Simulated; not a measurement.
# ZrTiO4: the cell at several levels of theory, part 2 of 2

The system is ZrTiO4 (tetragonal host), a generated structure that needn't be the ground state.

Plane waves. The steps go on from the part before.

## Step 3: r2SCAN: cell and atoms

The cell of step 2 is the starting point.

The input, input.yaml:

```yaml
crystal:
  lattice:
    - [5.3380715354, 0.0, 0.6058721212]
    - [0.0, 3.4654761981, 0.0]
    - [0.8336282162, 0.0, 7.3521644196]
  atoms:
    - { symbol: Zr, position: [0.2529601606, 0.25, 0.1687045007] }
    - { symbol: Zr, position: [0.7470398394, 0.75, 0.8312954993] }
    - { symbol: O, position: [0.4383196162, 0.25, 0.873625955] }
    - { symbol: O, position: [0.5616803838, 0.75, 0.126374045] }
    - { symbol: O, position: [0.0629868094, 0.75, 0.138123023] }
    - { symbol: O, position: [0.9370131906, 0.25, 0.861876977] }
    - { symbol: Ti, position: [0.2759627411, 0.25, 0.6657220468] }
    - { symbol: Ti, position: [0.7240372589, 0.75, 0.3342779532] }
    - { symbol: O, position: [0.4030810294, 0.25, 0.3979348851] }
    - { symbol: O, position: [0.5969189706, 0.75, 0.6020651149] }
    - { symbol: O, position: [0.1180363758, 0.75, 0.6431438387] }
    - { symbol: O, position: [0.8819636242, 0.25, 0.3568561613] }
kpoints:
  mp_grid: { grid: [4, 6, 4] }
hamiltonian:
  xc: r2scan
scf:
  occupations: { method: fermi_dirac, width: 0.02 }
relax:
  f_tol: 0.005
  cell: {}
```

Output:

```text
Engine: dft, x86_64-unknown-linux-gnu
Pseudopotentials: kind: paw
Pseudopotential: Zr, paw, valence charge 12, recommended cutoff 500 eV (meta_gga), Zr.paw
Pseudopotential: O, paw, valence charge 6, recommended cutoff 500 eV (meta_gga), O.paw
Pseudopotential: Ti, paw, valence charge 12, recommended cutoff 500 eV (meta_gga), Ti.paw
Functional definition: r2SCAN
  parameter k0 = 0.174
  parameter k1 = 0.065
  parameter a1 = 4.9479
  exchange = r2scan_x(k0 = k0, k1 = k1, a1 = a1)
  correlation = r2scan_c
Crystal: 12 atoms, lattice volume = 134.257 Å³
Basis set: ecut = 500 eV, 3409 PW (Γ), exchange–correlation on 160×108×216 points (64 copies of the dense FFT grid, shifted against one another)
Bands: 60, of which v1, the nominal top of the filled ones, is band 48 counted from 1 (47 counted from 0)
Symmetry: 4 space group operations
Space group: P21/m (ITA 11), of the structure as read, at distance tolerance 5.1e-5 Å
k-points: 40 of 96
Non-local potential: Zr, projectors of the file, l = 0: 3, l = 1: 2, l = 2: 2, l = 3: 2
Non-local potential: O, projectors of the file, l = 0: 2, l = 1: 2, l = 2: 1
Non-local potential: Ti, projectors of the file, l = 0: 3, l = 1: 2, l = 2: 3, l = 3: 1
PAW form: soft (Blöchl's): semilocal exchange-correlation on the pseudo side does not see the compensation charge
PAW frozen core: Zr, regenerated for the run's functional (the file was generated under x = pbe(κ = 0.804, μ = 0.2195149727645171), c = pbe(β = 0.06672455060314922))
PAW frozen core: O, regenerated for the run's functional (the file was generated under x = pbe(κ = 0.804, μ = 0.2195149727645171), c = pbe(β = 0.06672455060314922))
PAW frozen core: Ti, regenerated for the run's functional (the file was generated under x = pbe(κ = 0.804, μ = 0.2195149727645171), c = pbe(β = 0.06672455060314922))
PAW one-centre angular grid: Zr, 590 points (default); XC on 160 Gauss nodes
PAW one-centre angular grid: O, 302 points (default); XC on 160 Gauss nodes
PAW one-centre angular grid: Ti, 590 points (default); XC on 160 Gauss nodes
Initial density: superposition of atomic densities (neutral atoms: chi_scale 0, normalization atom), corrected by the library's trained network
Initial wavefunctions: pseudopotential atomic-orbital guess
Functional: x = r2scan, c = r2scan; τ floored in thin density (d = 2e-4 eV/Å³)
SCF iter   1: F=—  HF=-17968.064908 eV  |F-HF|=—  |Δ(HF+E_count)|=         —  Δρ=2.11e-2  dr2=7.24e-1  dr2_τ=7.48e-1  ethr=1.77e-3  ⟨swp⟩=6.0  Hψ=9093  notcnv=0
preconditioner: auto → Resta (q_TF=auto, 2.580 Å⁻¹)  ε∞=4.8  [insulator: Δε(μ)=3.702 eV  Ē_g=14.380 eV  σ=0.020 eV  W_gap=1.00  n_scr=40 (ndim 8)  ℏωp=27.9 eV  f_vac=0.025  D(μ)=0.00/eV (n_scr^D=0)  ε∞_Penn≈4.8]
SCF iter   2: F=—  HF=-17968.248782 eV  |F-HF|=—  |Δ(HF+E_count)|=   1.84e-1  Δρ=1.09e-2  dr2=1.04e-1  dr2_τ=3.91e-2  ethr=7.54e-4  ⟨swp⟩=3.6  Hψ=4866  notcnv=0  defer=240
SCF iter   3: F=—  HF=-17968.237723 eV  |F-HF|=—  |Δ(HF+E_count)|=   1.11e-2  Δρ=4.20e-3  dr2=1.43e-2  dr2_τ=1.42e-3  ethr=1.08e-4  ⟨swp⟩=2.2  Hψ=3337  notcnv=0  defer=40
automatic band count: iteration 3 solves 55 bands in place of 60: the levels show a gap, and the empty bands left out lie too high to hold charge; the band table lists the bands solved (type scf.n_extra_bands for more)
SCF iter   4: F=—  HF=-17968.238061 eV  |F-HF|=—  |Δ(HF+E_count)|=   3.37e-4  Δρ=1.40e-3  dr2=1.91e-3  dr2_τ=3.25e-4  ethr=1.49e-5  ⟨swp⟩=2.0  Hψ=3920  notcnv=0  defer=40
SCF iter   5: F=—  HF=-17968.237446 eV  |F-HF|=—  |Δ(HF+E_count)|=   6.14e-4  Δρ=3.78e-4  dr2=1.36e-4  dr2_τ=2.05e-5  ethr=1.99e-6  ⟨swp⟩=2.0  Hψ=3505  notcnv=0  defer=40
SCF iter   6: F=—  HF=-17968.237684 eV  |F-HF|=—  |Δ(HF+E_count)|=   2.38e-4  Δρ=1.71e-4  dr2=4.68e-5  dr2_τ=2.24e-6  ethr=1.41e-7  ⟨swp⟩=2.9  Hψ=4158  notcnv=0  defer=40
SCF iter   7: F=—  HF=-17968.237761 eV  |F-HF|=—  |Δ(HF+E_count)|=   7.70e-5  Δρ=3.64e-5  dr2=1.96e-6  dr2_τ=2.07e-7  ethr=4.88e-8  ⟨swp⟩=2.0  Hψ=3136  notcnv=0  defer=40
SCF iter   8: F=—  HF=-17968.237761 eV  |F-HF|=—  |Δ(HF+E_count)|=   3.90e-8  Δρ=1.73e-5  dr2=4.36e-7  dr2_τ=3.31e-8  ethr=2.04e-9  ⟨swp⟩=2.0  Hψ=3916  notcnv=0  defer=40
SCF iter   9: F=—  HF=-17968.237761 eV  |F-HF|=—  |Δ(HF+E_count)|=   2.31e-9  Δρ=8.22e-6  dr2=1.03e-7  dr2_τ=5.20e-9  ethr=1.04e-10  ⟨swp⟩=4.0  Hψ=7390  notcnv=0
SCF iter  10: F=-17968.237761 eV  HF=-17968.237761 eV  |F-HF|=2.62e-9  |Δ(HF+E_count)|=   6.08e-9  Δρ=1.87e-6  dr2=5.33e-9  dr2_τ=3.22e-10  ethr=1.04e-10  ⟨swp⟩=4.0  Hψ=7103  notcnv=0
SCF 1 converged in 10 iterations: F = -17968.237761 eV  dr2 = 5.33e-9
relax step   1: F+E_penalty+E_count = -17968.23776100 eV  Δ(F+E_penalty+E_count) = +0.000e0 eV  max|allowed force component| = 9.306e-2 eV/Å  Δτ_max = 0.0000 Å  P = -4.448 GPa  Ω = 134.257 Å³  (10 SCF iters, dr2 threshold 1.00e-7 eV, accepted)
[... from here on, the SCF cycles and remarks between the steps are left out ...]
relax step   2: F+E_penalty+E_count = -17968.28265178 eV  Δ(F+E_penalty+E_count) = -4.489e-2 eV  max|allowed force component| = 1.172e-1 eV/Å  Δτ_max = 0.0229 Å  P = +0.105 GPa  Ω = 131.051 Å³  energy of the carried Pulay correction = +2.323e-3 eV  (7 SCF iters, dr2 threshold 1.20e-6 eV, accepted)
relax step   3: F+E_penalty+E_count = -17968.28572322 eV  Δ(F+E_penalty+E_count) = -3.071e-3 eV  max|allowed force component| = 6.973e-2 eV/Å  Δτ_max = 0.0145 Å  P = +0.271 GPa  Ω = 130.802 Å³  energy of the carried Pulay correction = +2.506e-3 eV  (6 SCF iters, dr2 threshold 8.58e-7 eV, accepted)
relax step   4: F+E_penalty+E_count = -17968.28729912 eV  Δ(F+E_penalty+E_count) = -1.576e-3 eV  max|allowed force component| = 4.750e-2 eV/Å  Δτ_max = 0.0049 Å  P = +0.176 GPa  Ω = 130.733 Å³  energy of the carried Pulay correction = +2.557e-3 eV  (4 SCF iters, dr2 threshold 1.20e-6 eV, accepted)
relax step   5: F+E_penalty+E_count = -17968.28789056 eV  Δ(F+E_penalty+E_count) = -5.914e-4 eV  max|allowed force component| = 9.089e-2 eV/Å  Δτ_max = 0.0210 Å  P = -0.320 GPa  Ω = 130.474 Å³  energy of the carried Pulay correction = +2.747e-3 eV  (7 SCF iters, dr2 threshold 5.36e-7 eV, accepted)
relax step   6: F+E_penalty+E_count = -17968.28907749 eV  Δ(F+E_penalty+E_count) = -1.187e-3 eV  max|allowed force component| = 1.857e-2 eV/Å  Δτ_max = 0.0075 Å  P = -0.052 GPa  Ω = 130.508 Å³  energy of the carried Pulay correction = +2.722e-3 eV  (5 SCF iters, dr2 threshold 8.64e-7 eV, accepted)
relax step   7: F+E_penalty+E_count = -17968.28931281 eV  Δ(F+E_penalty+E_count) = -2.353e-4 eV  max|allowed force component| = 1.990e-2 eV/Å  Δτ_max = 0.0049 Å  P = +0.087 GPa  Ω = 130.449 Å³  energy of the carried Pulay correction = +2.766e-3 eV  (7 SCF iters, dr2 threshold 2.97e-8 eV, accepted)
relax step   8: F+E_penalty+E_count = -17968.28922438 eV  Δ(F+E_penalty+E_count) = +8.844e-5 eV  max|allowed force component| = 3.567e-2 eV/Å  Δτ_max = 0.0022 Å  P = -0.149 GPa  Ω = 130.549 Å³  energy of the carried Pulay correction = +2.692e-3 eV  (6 SCF iters, dr2 threshold 9.65e-8 eV, rejected (line search))
relax step   9: F+E_penalty+E_count = -17968.28943239 eV  Δ(F+E_penalty+E_count) = -1.196e-4 eV  max|allowed force component| = 8.930e-3 eV/Å  Δτ_max = 0.0031 Å  P = -0.016 GPa  Ω = 130.467 Å³  energy of the carried Pulay correction = +2.752e-3 eV  (9 SCF iters, accepted)
relax step  10: F+E_penalty+E_count = -17968.28946233 eV  Δ(F+E_penalty+E_count) = -2.993e-5 eV  max|allowed force component| = 6.625e-3 eV/Å  Δτ_max = 0.0017 Å  P = +0.013 GPa  Ω = 130.432 Å³  energy of the carried Pulay correction = +2.778e-3 eV  (7 SCF iters, dr2 threshold 4.98e-9 eV, accepted)
relax step  11: F+E_penalty+E_count = -17968.28946738 eV  Δ(F+E_penalty+E_count) = -5.052e-6 eV  max|allowed force component| = 2.994e-3 eV/Å  Δτ_max = 0.0006 Å  P = +0.002 GPa  Ω = 130.439 Å³  energy of the carried Pulay correction = +2.773e-3 eV  (6 SCF iters, dr2 threshold 6.90e-9 eV, accepted)
relax step  12: F+E_penalty+E_count = -17968.28655823 eV  Δ(F+E_penalty+E_count) = +2.909e-3 eV  max|allowed force component| = 2.833e-3 eV/Å  Δτ_max = 0.0000 Å  P = +0.016 GPa  Ω = 130.439 Å³  stress off target by 3.31e-2 GPa  SCF on the basis re-selected at this cell (its energy is not comparable with the rows above)  (7 SCF iters)
basis re-selected at this cell: Δ(F+E_penalty+E_count) = +2.909e-3 eV, ΔP = +0.014 GPa vs the last step (what re-selecting the basis moved, of the pressure what is left beyond the Pulay correction that the steps carried, after the strain that the cell walked since its last selection, with what the two solves' SCF thresholds leave and, on support functions, any second-order correction that the steps lacked; it is no measure of the basis error at this ecutwfc). The dense FFT grid was sized anew with the basis: this SCF ran on 40×25×54 points, the steps before it on 40×27×54, so part of this shift can come from that change (see relax.cell in the input reference). This SCF's stress stands 3.31e-2 GPa from its target on what of the cell is left free (relax.cell.stress_tol is 5.00e-2 GPa) and its largest allowed force component is 2.83e-3 eV/Å (relax.f_tol is 5.00e-3 eV/Å): within both
SCF converged after 7 iterations
Free energy (F): -17968.286558 eV
Harris-Foulkes:  -17968.286558 eV  (|F-HF|=1.46e-11)
Internal energy: -17968.286558 eV  (E = F + TS)
E sigma→0 (E₀):  -17968.286558 eV
Fermi energy:    11.369330 eV
--- Per-component energies (eV) ---
  E_band       = -617.032078
  E_kinetic    = 2631.469896
  E_local      = -5513.732211  (includes V_loc(G=0)·N_el)
  E_nonlocal   = 532.888711
  E_hartree    = 1992.786973
  E_xc         = -1094.257312
  E_vxc        = -1546.465905  (∫ρ·V_xc dr)
  E_paw        = -9326.985548  (= ΣΔE_a)
  E_vpaw       = -804.349905  (= ΣTr[D̂ρ^β])
  E_aug_tail   = 0.008416  (compensation charges beyond the density's cutoff)
  E_vtau       = 97.574844  (kinetic-family band-sum trace: ∫τ·v_τ [+ j·A + Jᵃ·Aᵃ] dr)
  E_ewald      = -7189.373559
  E_core_change = -1.091925  (= ΣΔE_core)
  E_smearing   = -0.000000  (= −TS)
  E_closure    = 0.000000  (closes the sum)
  Σ components = -17968.286558   (vs F -17968.286558, Δ=0.00e0)
--- Forces (eV/Å), atoms counted from 1 ---
  atom   1  Zr     0.00283325    -0.00000000     0.00169128
  atom   2  Zr    -0.00283325     0.00000000    -0.00169128
  atom   3  O     -0.00001795     0.00000000    -0.00022555
  atom   4  O      0.00001795    -0.00000000     0.00022555
  atom   5  O     -0.00053671     0.00000000    -0.00078617
  atom   6  O      0.00053671    -0.00000000     0.00078617
  atom   7  Ti     0.00049542     0.00000000     0.00017307
  atom   8  Ti    -0.00049542    -0.00000000    -0.00017307
  atom   9  O     -0.00074871     0.00000000    -0.00052338
  atom  10  O      0.00074871    -0.00000000     0.00052338
  atom  11  O      0.00025902     0.00000000    -0.00018922
  atom  12  O     -0.00025902    -0.00000000     0.00018922
  max |Σ_I F_I| component: 1.08e-19 eV/Å
--- Stress (GPa, compression-positive) ---
        0.012829       0.000000      -0.002394
        0.000000       0.033115       0.000000
       -0.002392       0.000000       0.003293
  P = ⅓ Tr σ = 0.0164 GPa (0.164 kbar)
--- Band table (eV; the first three rows and the last of 40) ---
  k-point 0: bands = ["-48.9686", "-48.9626", "-39.1212", "-39.1058", "-24.2039", "-24.1975", "-24.1507", "-24.0916", "-24.0637", "-24.0496", "-16.8329", "-16.7668", "-16.6975", "-16.5211", "-16.3883", "-16.3531", "-9.1147", "-8.2452", "-7.6828", "-7.6731", "-7.3698", "-7.2777", "-7.1886", "-7.0940", "4.9133", "4.9729", "5.1631", "5.2631", "5.4977", "5.5408", "5.5693", "6.2953", "6.5110", "6.5112", "6.9787", "7.3125", "7.5828", "7.6597", "7.6992", "7.9588", "8.1131", "8.6068", "8.8032", "9.0805", "9.1772", "9.3071", "9.3663", "9.6895", "13.1150", "13.2140", "13.3450", "13.6790", "14.2645", "14.4911", "15.0833", "15.3599", "15.4539", "15.5164", "15.7432", "15.7506"]
[... 3 lines left out ...]
--- Relaxed structure (11 steps of the walk, 10 accepted, 1 SCFs on fresh bases) ---
  F+E_penalty+E_count = -17968.28655823 eV   max|allowed force component| = 2.833e-3 eV/Å   (the final SCF, on the basis selected at the relaxed cell)
  cell:  # Å, volume = 130.4386 Å³
    - [5.27521678139949, -3.5325995112933106e-18, 0.5899627073572903]
    - [-1.9712984721120314e-18, 3.418656392521182, -2.8375744680953954e-18]
    - [0.805219849000543, -6.494242864383244e-18, 7.322916949855911]
  atoms:
    - { symbol: Zr, position: [0.2519015825452141, 0.24999999999999994, 0.16720390565300852] }
    - { symbol: Zr, position: [0.748098417454786, 0.7499999999999998, 0.8327960943469915] }
    - { symbol: O, position: [0.44122888311312847, 0.24999999999999994, 0.8733175599849511] }
    - { symbol: O, position: [0.5587711168868714, 0.7499999999999998, 0.12668244001504875] }
    - { symbol: O, position: [0.05647515827600735, 0.7499999999999998, 0.13643434765772866] }
    - { symbol: O, position: [0.9435248417239923, 0.24999999999999994, 0.8635656523422716] }
    - { symbol: Ti, position: [0.27892157039511434, 0.24999999999999994, 0.6635072834171203] }
    - { symbol: Ti, position: [0.7210784296048858, 0.7499999999999998, 0.3364927165828796] }
    - { symbol: O, position: [0.40898571066349304, 0.24999999999999994, 0.3957427957901334] }
    - { symbol: O, position: [0.5910142893365069, 0.7499999999999998, 0.604257204209867] }
    - { symbol: O, position: [0.11529932550467367, 0.7499999999999998, 0.6379938512922424] }
    - { symbol: O, position: [0.8847006744953262, 0.24999999999999994, 0.3620061487077576] }
```

It took 84 s on 1 × NVIDIA H100 80GB HBM3 with 2 threads of AMD EPYC 7R13 (Zen 3), shared host; peak host memory 1.2 GiB.

The path of the relaxation:

```tsv
step	energy change (meV/atom)	largest force (eV/Å)	pressure (GPa)	volume (Å³/atom)
1	0.0	0.0931	-4.45	11.188
2	-3.7	0.1172	0.10	10.921
3	-4.0	0.0697	0.27	10.900
4	-4.1	0.0475	0.18	10.894
5	-4.2	0.0909	-0.32	10.873
6	-4.3	0.0186	-0.05	10.876
7	-4.3	0.0199	0.09	10.871
8*	-4.3	0.0357	-0.15	10.879
9	-4.3	0.0089	-0.02	10.872
10	-4.3	0.0066	0.01	10.869
11	-4.3	0.0030	0.00	10.870
12	-4.1	0.0028	0.02	10.870
```

A star marks a trial step that the optimiser took back.

Step 12 solves the same cell on a plane-wave basis chosen anew, so the energy can jump there without a move.

The table lists every geometry solved, with passes on a fresh basis, whose energies don't compare exactly with the rows above.

|  | before | after | change |
| --- | --- | --- | --- |
| a (Å) | 5.372 | 5.308 | -1.20 % |
| b (Å) | 3.465 | 3.419 | -1.35 % |
| c (Å) | 7.399 | 7.367 | -0.44 % |
| β (°) | 102.944 | 102.656 | -0.28 % |
| volume (Å³/atom) | 11.188 | 10.870 | -2.84 % |
| shortest distance (Å) | 1.931 | 1.927 | -0.18 % |
| space group | P2_1/m | P2_1/m | same |

## Step 4: Results

What follows sums up all 2 parts.

```
 level  a (Å)  b (Å)  c (Å)    β (°)  volume (Å³/atom)  space group  SCF geometries
   PBE  5.372  3.465  7.399  102.944            11.188       P2_1/m              49
r2SCAN  5.308  3.419  7.367  102.656            10.870       P2_1/m              12
```

**Reading.** The first relaxation changed the volume by +9.1 % from the start. r2SCAN gives the smallest cell and PBE the largest; they differ by 2.9 % in volume, a mean of 1.0 % in length.
